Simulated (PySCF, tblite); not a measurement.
# SiF4: protonation, NMR shifts

Wanted: protonation, NMR shifts for SiF4 (`F[Si](F)(F)F`).

Computed with tblite 0.8.0 and PySCF 2.14.0 and routines of our own; the level stands in each step. Atoms count from 0.

### 1 The starting structure

5 atoms, charge 0, multiplicity 1; geometry from: start built from the parent or by distance geometry.

### 2 Relaxing the molecule with GFN2-xTB

Job settings and geometry (Å):

```
{"job": {"kind": "relax", "xc": "GFN2-xTB", "basis": "xTB"}, "charge": 0, "multiplicity": 1}
F      1.666200    -0.183800     0.291300
Si     0.002600     0.022700    -0.042800
F     -0.322800     1.603900    -0.389800
F     -0.851500    -0.400200     1.350700
F     -0.477300    -1.036800    -1.243700
```

The run is started by

```bash
$ OMP_NUM_THREADS=1 python redox_run.py task.json out
```

The driver reads the jobs from task.json and runs them one after another.

What it wrote:

```text
step      E/eV     max force
  0    -567.80204    3.534
  1    -568.31061    2.603
  2    -568.42643    3.556
  3    -568.64298    0.901
  4    -568.66051    0.236
  5    -568.66216    0.125
  6    -568.66282    0.137
  7    -568.66529    0.084
  8    -568.66554    0.034
  9    -568.66558    0.019
 10    -568.66560    0.021
 11    -568.66567    0.033
 12    -568.66574    0.038
 13    -568.66580    0.024
 14    -568.66581    0.007
```

Along the way:

| step | energy from step 0 (eV) | largest force (eV/Å) |
| --- | --- | --- |
| 0 | 0.0000 | 3.5338 |
| 1 | -0.5086 | 2.6031 |
| 2 | -0.6244 | 3.5558 |
| 3 | -0.8409 | 0.9006 |
| 4 | -0.8585 | 0.2359 |
| 5 | -0.8601 | 0.1245 |
| 6 | -0.8608 | 0.1372 |
| 7 | -0.8632 | 0.0845 |
| 8 | -0.8635 | 0.0342 |
| 9 | -0.8635 | 0.0194 |
| 10 | -0.8636 | 0.0205 |
| 11 | -0.8636 | 0.0333 |
| 12 | -0.8637 | 0.0380 |
| 13 | -0.8638 | 0.0244 |
| 14 | -0.8638 | 0.0073 |

Distances of close pairs at the start and the end, largest changes first:

```
  bond  before (Å)  after (Å)  change (Å)
F0–Si1       1.709      1.566      -0.143
Si1–F3       1.688      1.566      -0.122
Si1–F4       1.672      1.566      -0.106
Si1–F2       1.651      1.566      -0.085
```

The final coordinates are the input of the step that follows.

### 3 Infrared spectrum with GFN2-xTB

Job settings and geometry (Å):

```
{"job": {"kind": "ir", "xc": "GFN2-xTB", "basis": "xTB"}, "charge": 0, "multiplicity": 1}
F      1.537500    -0.169542     0.258738
Si     0.003593     0.001235    -0.006849
F     -0.297879     1.488833    -0.392038
F     -0.795114    -0.375087     1.286563
F     -0.430856    -0.939734    -1.180784
```

What it wrote:

```text
mode    cm-1     km/mol
  1     170.0      0.00
  2     170.1      0.00
  3     270.1     80.84
  4     270.2     80.83
  5     270.2     80.83
  6     786.4      0.00
  7    1018.2    309.02
  8    1018.4    309.05
  9    1018.6    309.08
ZPE 29.861  H(298)-E 47.075  G(298)-E -41.518 kJ/mol  S 297.14 J/(mol K)
```

The strongest bands and the atoms that carry them (share of the mass-weighted mode):

```
cm⁻¹  km/mol                                atoms
 270    80.8  Si1 25 %, F2 19 %, F4 19 %, F3 19 %
 270    80.8  Si1 25 %, F4 19 %, F3 19 %, F0 19 %
 270    80.8  Si1 25 %, F0 19 %, F2 19 %, F3 19 %
1018   309.0           Si1 49 %, F3 25 %, F0 25 %
1018   309.1           Si1 49 %, F4 34 %, F3 12 %
1019   309.1                    Si1 49 %, F2 38 %
```

### 4 Geometry optimisation at PBE0-D3(BJ)/def2-SVP

Job settings and geometry (Å):

```
{"job": {"xc": "PBE0", "basis": "def2-SVP", "d3": "d3bj", "grid": 1, "kind": "geom"}, "charge": 0, "multiplicity": 1}
F      1.537500    -0.169542     0.258738
Si     0.003593     0.001235    -0.006849
F     -0.297879     1.488833    -0.392038
F     -0.795114    -0.375087     1.286563
F     -0.430856    -0.939734    -1.180784
```

What it wrote:

```text
step   0  E = -688.20353011  max force = 0.017416
step   1  E = -688.20489280  max force = 0.000906
step   2  E = -688.20492233  max force = 0.000306
step   3  E = -688.20502683  max force = 0.002069
step   4  E = -688.20506221  max force = 0.001336
step   5  E = -688.20508672  max force = 0.000624
step   6  E = -688.20508980  max force = 0.000187
optimisation converged
```

It took 22 s on 1 thread of Intel Xeon Platinum 8259CL at 2.50GHz, shared host.

Along the way:

| step | energy from step 0 (eV) | largest force component (eV/Å) |
| --- | --- | --- |
| 0 | 0.0000 | 0.8956 |
| 1 | -0.0371 | 0.0466 |
| 2 | -0.0379 | 0.0157 |
| 3 | -0.0407 | 0.1064 |
| 4 | -0.0417 | 0.0687 |
| 5 | -0.0424 | 0.0321 |
| 6 | -0.0424 | 0.0096 |

Close pairs (by a distance rule), those that changed most:

```
  bond  before (Å)  after (Å)  change (Å)
Si1–F4       1.566      1.586      +0.020
Si1–F3       1.566      1.586      +0.020
F0–Si1       1.566      1.586      +0.020
Si1–F2       1.566      1.586      +0.020
```

The next job starts from the end point, and lists it.

| at the end point | value |
| --- | --- |
| point group (found at 0.08 Å tolerance) | Td |
| rotational constants (GHz, main isotopes) | 3.969, 3.966, 3.962 |
| dipole moment (D) | 0.01 |

### 5 Harmonic vibrations (SiF₄): PBE0-D3(BJ)/def2-SVP

Job settings and geometry (Å):

```
{"job": {"xc": "PBE0", "basis": "def2-SVP", "d3": "d3bj", "grid": 2, "kind": "hessian"}, "charge": 0, "multiplicity": 1}
F      1.552397    -0.255307     0.217703
Si     0.003413     0.000712    -0.006958
F     -0.247713     1.552743    -0.214607
F     -0.805958    -0.501103     1.261594
F     -0.483131    -0.791788    -1.291978
```

What it wrote:

```text
coarse grid: 5968 points
cycle   1  E = -687.9680027069  dE =  5.173e-01  |g| = 9.534e-01  |ddm| = 2.479e+00
cycle   2  E = -687.8470865383  dE =  1.209e-01  |g| = 1.308e+00  |ddm| = 1.530e+00
cycle   3  E = -688.1213877597  dE = -2.743e-01  |g| = 2.061e-02  |ddm| = 8.699e-01
cycle   4  E = -688.1214434687  dE = -5.571e-05  |g| = 4.261e-03  |ddm| = 1.651e-02
cycle   5  E = -688.1214464754  dE = -3.007e-06  |g| = 3.268e-04  |ddm| = 4.387e-03
final grid: 58344 points
cycle   6  E = -688.2048709379  dE = -1.134e-05  |g| = 8.966e-04  |ddm| = 5.541e-03
cycle   7  E = -688.2048708954  dE =  4.255e-08  |g| = 1.091e-03  |ddm| = 1.381e-03
cycle   8  E = -688.2048710839  dE = -1.885e-07  |g| = 6.481e-05  |ddm| = 6.896e-04
cycle   9  E = -688.2048710843  dE = -4.854e-10  |g| = 3.164e-05  |ddm| = 5.027e-05
cycle  10  E = -688.2048710845  dE = -1.426e-10  |g| = 1.145e-05  |ddm| = 2.492e-05
cycle  11  E = -688.2048710845  dE = -2.478e-11  |g| = 3.912e-07  |ddm| = 6.713e-06
converged SCF energy = -688.2048710845

mode    cm-1
  1     247.9
  2     248.5
  3     370.4
  4     370.5
  5     370.7
  6     785.9
  7    1040.5
  8    1041.0
  9    1041.4
ZPE 32.998  H(298)-E 48.617  G(298)-E -36.415 kJ/mol  S 285.20 J/(mol K)
```

Run time: 62 s. Hardware: 1 thread of Intel Xeon Platinum 8259CL at 2.50GHz, shared host; peak memory 1.1 GiB.

Zero-point energy 33.00 kJ/mol (xTB gave 29.86).

### 6 Single point (SiF4): wB97X-D3(BJ)/def2-TZVP

Geometry: PBE0-D3(BJ)/def2-SVP.

Job settings and geometry (Å):

```
{"job": {"kind": "sp", "xc": "wB97X", "basis": "def2-TZVP", "d3": "d3bj", "grid": 2}, "charge": 0, "multiplicity": 1}
F      1.552397    -0.255307     0.217703
Si     0.003413     0.000712    -0.006958
F     -0.247713     1.552743    -0.214607
F     -0.805958    -0.501103     1.261594
F     -0.483131    -0.791788    -1.291978
```

What it wrote:

```text
coarse grid: 5968 points
cycle   1  E = -689.2147727307  dE =  4.278e-01  |g| = 9.436e-01  |ddm| = 2.116e+00
cycle   2  E = -689.2242197935  dE = -9.447e-03  |g| = 1.015e+00  |ddm| = 8.997e-01
cycle   3  E = -689.3567215910  dE = -1.325e-01  |g| = 4.215e-02  |ddm| = 4.034e-01
cycle   4  E = -689.3570378516  dE = -3.163e-04  |g| = 1.020e-02  |ddm| = 3.617e-02
cycle   5  E = -689.3570660607  dE = -2.821e-05  |g| = 1.508e-03  |ddm| = 1.236e-02
cycle   6  E = -689.3570666467  dE = -5.860e-07  |g| = 3.809e-04  |ddm| = 1.849e-03
final grid: 58344 points
cycle   7  E = -689.3705853669  dE = -5.508e-05  |g| = 1.140e-02  |ddm| = 1.239e-02
cycle   8  E = -689.3705841685  dE =  1.198e-06  |g| = 1.167e-02  |ddm| = 7.766e-03
cycle   9  E = -689.3706008989  dE = -1.673e-05  |g| = 2.717e-04  |ddm| = 4.135e-03
cycle  10  E = -689.3706009070  dE = -8.117e-09  |g| = 6.616e-05  |ddm| = 1.202e-04
converged SCF energy = -689.3706009070
```

Wall time 6 s (1 thread of Intel Xeon Platinum 8259CL at 2.50GHz, shared host); peak memory 0.58 GiB.

### 7 Optimising the geometry with GFN2-xTB

This step treats SiHF4+, `F[Si](F)(F)[FH+]`.

Job settings and geometry (Å):

```
{"job": {"kind": "relax", "xc": "GFN2-xTB", "basis": "xTB"}, "charge": 1, "multiplicity": 1}
F      1.568600    -0.261400     0.212400
Si    -0.007300     0.009400    -0.030000
F     -0.230300     1.545100    -0.211400
F     -0.808500    -0.486500     1.241000
F     -0.486400    -0.795600    -1.280600
H      1.707700    -1.140700     0.248300
```

What it wrote:

```text
step      E/eV     max force
  0    -565.71743    4.900
  1    -566.09876    1.778
  2    -566.21152    1.187
  3    -566.43066    1.072
  4    -566.48702    0.709
  5    -566.50934    0.610
  6    -566.53375    0.532
  7    -566.55129    0.501
  8    -566.57789    0.466
  9    -566.59145    0.311
 10    -566.59728    0.267
 11    -566.60701    0.419
 12    -566.62170    0.572
 13    -566.63516    0.468
 14    -566.63997    0.462
 15    -566.64298    0.360
 16    -566.64517    0.139
 17    -566.64588    0.137
 18    -566.65145    0.330
 19    -566.65608    0.421
 20    -566.66085    0.375
 21    -566.66334    0.187
 22    -566.66465    0.108
 23    -566.66660    0.093
 24    -566.66978    0.072
 25    -566.67186    0.136
 26    -566.67168    0.139
 27    -566.67223    0.035
 28    -566.67229    0.018
 29    -566.67232    0.006
```

The steps of the relaxation:

```
step  energy from step 0 (eV)  largest force (eV/Å)
   0                   0.0000                4.8998
   1                  -0.3813                1.7777
   2                  -0.4941                1.1867
   3                  -0.7132                1.0725
   4                  -0.7696                0.7092
   5                  -0.7919                0.6100
   6                  -0.8163                0.5319
   7                  -0.8339                0.5013
   8                  -0.8605                0.4656
   9                  -0.8740                0.3112
  10                  -0.8798                0.2672
  11                  -0.8896                0.4190
  12                  -0.9043                0.5725
  13                  -0.9177                0.4676
  14                  -0.9225                0.4617
  15                  -0.9255                0.3600
  16                  -0.9277                0.1388
  17                  -0.9284                0.1373
  18                  -0.9340                0.3305
  19                  -0.9386                0.4214
  20                  -0.9434                0.3745
  21                  -0.9459                0.1872
  22                  -0.9472                0.1083
  23                  -0.9492                0.0933
  24                  -0.9523                0.0715
  25                  -0.9544                0.1357
  26                  -0.9543                0.1392
  27                  -0.9548                0.0350
  28                  -0.9549                0.0181
  29                  -0.9549                0.0062
```

Close pairs (by a distance rule), those that changed most:

| bond | before (Å) | after (Å) | change (Å) |
| --- | --- | --- | --- |
| F0–Si1 | 1.617 | 1.843 | +0.226 |
| F0–H5 | 0.891 | 0.965 | +0.074 |
| Si1–F3 | 1.582 | 1.540 | -0.042 |
| Si1–F4 | 1.563 | 1.540 | -0.022 |
| Si1–F2 | 1.562 | 1.540 | -0.022 |

The final coordinates are the input of the step that follows.

### 8 Vibrational analysis with GFN2-xTB

Job settings and geometry (Å):

```
{"job": {"kind": "ir", "xc": "GFN2-xTB", "basis": "xTB"}, "charge": 1, "multiplicity": 1}
F      1.381703    -0.590334     0.191339
Si    -0.329760     0.045711    -0.062907
F      0.017955     1.540590    -0.192458
F     -0.939891    -0.448837     1.262077
F     -0.657715    -0.740184    -1.346266
H      2.271621    -0.936648     0.327897
```

What it wrote:

```text
mode    cm-1     km/mol
  1     139.8     37.53
  2     140.6     37.63
  3     193.7     14.25
  4     194.1     13.28
  5     268.6     48.15
  6     274.1    369.88
  7     274.8    371.12
  8     305.4    234.05
  9     857.9     27.94
 10    1157.2    302.82
 11    1158.3    303.10
 12    3216.8    485.99
ZPE 48.934  H(298)-E 70.259  G(298)-E -29.771 kJ/mol  S 335.50 J/(mol K)
```

Which atoms move in the most intense modes:

```csv
cm⁻¹,km/mol,atoms
141,37.6,"F2 28 %, F0 24 %, F4 21 %, H5 15 %"
269,48.1,"F0 42 %, F2 15 %, F4 14 %, F3 14 %"
274,369.9,"H5 51 %, F0 22 %"
275,371.1,"H5 51 %, F0 22 %"
305,234.1,"Si1 58 %, F0 35 %"
1157,302.8,"Si1 50 %, F3 27 %, F4 23 %"
1158,303.1,"Si1 50 %, F2 33 %, F4 10 %"
3217,486.0,H5 95 %
```

### 9 Relaxing the molecule at PBE0-D3(BJ)/def2-SVP

This step treats SiHF₄+, `F[Si](F)(F)[FH+]`.

The job, as its differences from that of step 8:

```diff
@@ -1,2 +1,2 @@
-{"job": {"kind": "ir", "xc": "GFN2-xTB", "basis": "xTB"}, "charge": 1, "multiplicity": 1}
+{"job": {"xc": "PBE0", "basis": "def2-SVP", "d3": "d3bj", "grid": 1, "kind": "geom"}, "charge": 1, "multiplicity": 1}
 F      1.381703    -0.590334     0.191339
```

What it wrote:

```text
step   0  E = -688.39842027  max force = 0.015443
step   1  E = -688.40072004  max force = 0.008713
step   2  E = -688.40136354  max force = 0.006358
step   3  E = -688.40281209  max force = 0.006481
step   4  E = -688.40341665  max force = 0.008422
step   5  E = -688.40403706  max force = 0.005650
step   6  E = -688.40435083  max force = 0.001430
step   7  E = -688.40434655  max force = 0.000577
step   8  E = -688.40435808  max force = 0.000324
optimisation converged
```

Wall time 31 s (1 thread of Intel Xeon Platinum 8259CL at 2.50GHz, shared host).

Along the way:

| step | energy from step 0 (eV) | largest force component (eV/Å) |
| --- | --- | --- |
| 0 | 0.0000 | 0.7941 |
| 1 | -0.0626 | 0.4480 |
| 2 | -0.0801 | 0.3269 |
| 3 | -0.1195 | 0.3333 |
| 4 | -0.1360 | 0.4331 |
| 5 | -0.1528 | 0.2905 |
| 6 | -0.1614 | 0.0735 |
| 7 | -0.1613 | 0.0297 |
| 8 | -0.1616 | 0.0167 |

Close pairs (by a distance rule), those that changed most:

```
  bond  before (Å)  after (Å)  change (Å)
Si1–F4       1.540      1.558      +0.017
Si1–F3       1.540      1.557      +0.016
Si1–F2       1.540      1.553      +0.013
F0–Si1       1.843      1.832      -0.012
 F0–H5       0.965      0.955      -0.010
```

The final coordinates are the input of the step that follows.

```
                         at the end point                value
  point group (found at 0.08 Å tolerance)                   C1
rotational constants (GHz, main isotopes)  3.757, 3.750, 3.690
```

### 10 Harmonic vibrations (SiHF₄+): PBE0-D3(BJ)/def2-SVP

Job settings and geometry (Å):

```
{"job": {"xc": "PBE0", "basis": "def2-SVP", "d3": "d3bj", "grid": 2, "kind": "hessian"}, "charge": 1, "multiplicity": 1}
F      1.502423    -0.456412     0.177752
Si    -0.228010     0.112716    -0.014160
F      0.066188     1.628598    -0.178727
F     -0.830015    -0.375349     1.335796
F     -0.628001    -0.699851    -1.281444
H      1.862205    -1.339930     0.140628
```

What it wrote:

```text
coarse grid: 6592 points
cycle   1  E = -688.1718887110  dE =  9.540e-01  |g| = 8.899e-01  |ddm| = 2.601e+00
cycle   2  E = -688.0400688024  dE =  1.318e-01  |g| = 1.305e+00  |ddm| = 1.708e+00
cycle   3  E = -688.3198667082  dE = -2.798e-01  |g| = 7.630e-02  |ddm| = 9.562e-01
cycle   4  E = -688.3205373026  dE = -6.706e-04  |g| = 3.656e-02  |ddm| = 5.606e-02
cycle   5  E = -688.3207379407  dE = -2.006e-04  |g| = 5.236e-03  |ddm| = 2.052e-02
cycle   6  E = -688.3207420758  dE = -4.135e-06  |g| = 6.358e-04  |ddm| = 3.680e-03
final grid: 63720 points
cycle   7  E = -688.4043219958  dE = -2.667e-05  |g| = 1.915e-03  |ddm| = 9.181e-03
cycle   8  E = -688.4043215886  dE =  4.071e-07  |g| = 2.601e-03  |ddm| = 3.251e-03
cycle   9  E = -688.4043226828  dE = -1.094e-06  |g| = 1.358e-04  |ddm| = 1.686e-03
cycle  10  E = -688.4043226856  dE = -2.797e-09  |g| = 5.670e-05  |ddm| = 1.372e-04
cycle  11  E = -688.4043226860  dE = -4.088e-10  |g| = 2.919e-05  |ddm| = 5.573e-05
cycle  12  E = -688.4043226861  dE = -1.385e-10  |g| = 3.344e-06  |ddm| = 1.790e-05
cycle  13  E = -688.4043226861  dE =  3.865e-12  |g| = 3.726e-07  |ddm| = 2.207e-06
converged SCF energy = -688.4043226861

mode    cm-1
  1     -31.3
  2     204.7
  3     218.6
  4     306.8
  5     315.7
  6     339.7
  7     527.6
  8     631.7
  9     844.1
 10    1142.3
 11    1159.7
 12    3667.4
ZPE 56.162  H(298)-E 75.532  G(298)-E -23.535 kJ/mol  S 332.27 J/(mol K)
```

It took 79 s on 1 thread of Intel Xeon Platinum 8259CL at 2.50GHz, shared host; peak memory 1.2 GiB.

Zero-point energy 56.16 kJ/mol (xTB gave 48.93). The log holds an imaginary mode, so this geometry is no minimum and the value is not that of one.

[end of part 1 of 3]
